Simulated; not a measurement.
**ClSr: atomisation energy in Python**

A script is to give an atomisation energy; the system is ClSr.

Computed with an electronic-structure code through its Python package. Level of theory: CAM-B3LYP/def2-SVP.

## (1) The system

Bond lengths: Sr1–Cl2 2.680 Å.

The script holds or builds the structure itself.

## (2) The code

File tae.py:

```python
'''Energy to split ClSr into its atoms.'''

from collections import Counter

import dft
from ase import Atoms


def energy_of(molecule, charge=0, unpaired=0):
    calc = (
        molecule.calculation()
        .basis(gaussian='def2-SVP')
        .functional('cam_b3lyp')
        .accuracy('high')  # preset for grids and thresholds
        .scf(lower_state_search='off')
    )
    if charge:
        calc = calc.charge(charge)
    if unpaired:
        calc = calc.spin('collinear', total=unpaired)
    report = calc.run().report
    if report['published_state_doubts']:
        print('  doubts:', report['published_state_doubts'])
    return report['free_energy_ev']

atoms = Atoms(['Sr', 'Cl'], positions=[
    [0.0, 0.0, 0.0],
    [0.0, 0.0, 2.68],
])
clsr = dft.Crystal.molecule_from_ase(atoms)

# unpaired electrons of the ground-state atoms
unpaired = {'Sr': 0, 'Cl': 1}
counts = Counter(site.symbol for site in clsr.cartesian_sites)
atom_energy = {s: energy_of(dft.Crystal.molecule().atom(s, (0, 0, 0)), 0, unpaired[s]) for s in counts}
whole = energy_of(clsr, 0, 1)
for s, e in atom_energy.items():
    print(f'{s:2s} x{counts[s]}  {e:14.5f} eV')
print(f'ClSr: {whole:.5f} eV')
split = sum(counts[s] * e for s, e in atom_energy.items()) - whole
print(f'atomisation energy (no zero-point term): {23.060548 * split:.1f} kcal/mol, {split / sum(counts.values()):.3f} eV an atom')
```

## (3) What the engine is handed

The package turns the script's settings into the engine's input (first run):

```yaml
crystal:
  periodic: [false, false, false]
  atoms:
    - { symbol: Sr, position_ang: [0.0, 0.0, 0.0] }
accuracy: high
basis:
  gaussian:
    orbitals: def2-SVP
hamiltonian:
  xc: cam_b3lyp
scf:
  lower_state_search: "off"
```

## (4) Running it

Command:

```bash
$ python tae.py
```

The log of the run:

```text
Sr x1      -833.96175 eV
Cl x1    -12517.36520 eV
ClSr: -13355.56061 eV
atomisation energy (no zero-point term): 97.6 kcal/mol, 2.117 eV an atom
```

Wall time 5.6 s (1 thread of Arm Neoverse V2, shared host); peak memory 0.18 GiB.

## (5) What changed from run to run

The engine's inputs for the other runs:

Run 2, against run 1:

```diff
@@ -4 +4 @@
-    - { symbol: Sr, position_ang: [0.0, 0.0, 0.0] }
+    - { symbol: Cl, position_ang: [0.0, 0.0, 0.0] }
@@ -10,0 +11,3 @@
+magnetization:
+  spin_polarized: true
+  initial_magnetization: 1.0
```

Run 3, against run 1:

```diff
@@ -4,0 +5 @@
+    - { symbol: Cl, position_ang: [0.0, 0.0, 2.68] }
@@ -10,0 +12,3 @@
+magnetization:
+  spin_polarized: true
+  initial_magnetization: 1.0
```

Lines on the test bed's own set-up are left out of the output.

## (6) What each run gave

The 3 runs, in the order started:

| run | system | unpaired or total moment | energy (eV) | <S²> | SCF cycles | CPU time (s) |
| --- | --- | --- | --- | --- | --- | --- |
| 1 | Sr | not set | -833.9617 | 0.00 | 16 | 0.69 |
| 2 | Cl | 1 | -12517.3652 | 0.75 | 17 | 0.41 |
| 3 | ClSr | 1 | -13355.5606 | 0.75 | 28 | 4.1 |

Totals carry meaning only in balanced differences at one level of theory.

## (7) What came out

```
                         quantity          value
atomisation energy, no zero point  97.6 kcal/mol
                    runs compared              3
```

In words: Zero-point motion and spin-orbit terms of the atoms are left out, and both would lower it. 97.6 kcal/mol from the electronic energies, without the zero-point term. The geometry is a force-field or estimated start, not a minimum of this method, and the basis set is short of its limit. All parts are taken at fixed geometry, without zero-point energy. def2 sets replace the cores of elements past krypton by effective core potentials. The species is open-shell (spin multiplicity 2). The spin-orbit lowering of heavy atoms is left out. The spin state was assumed, and another may lie lower.
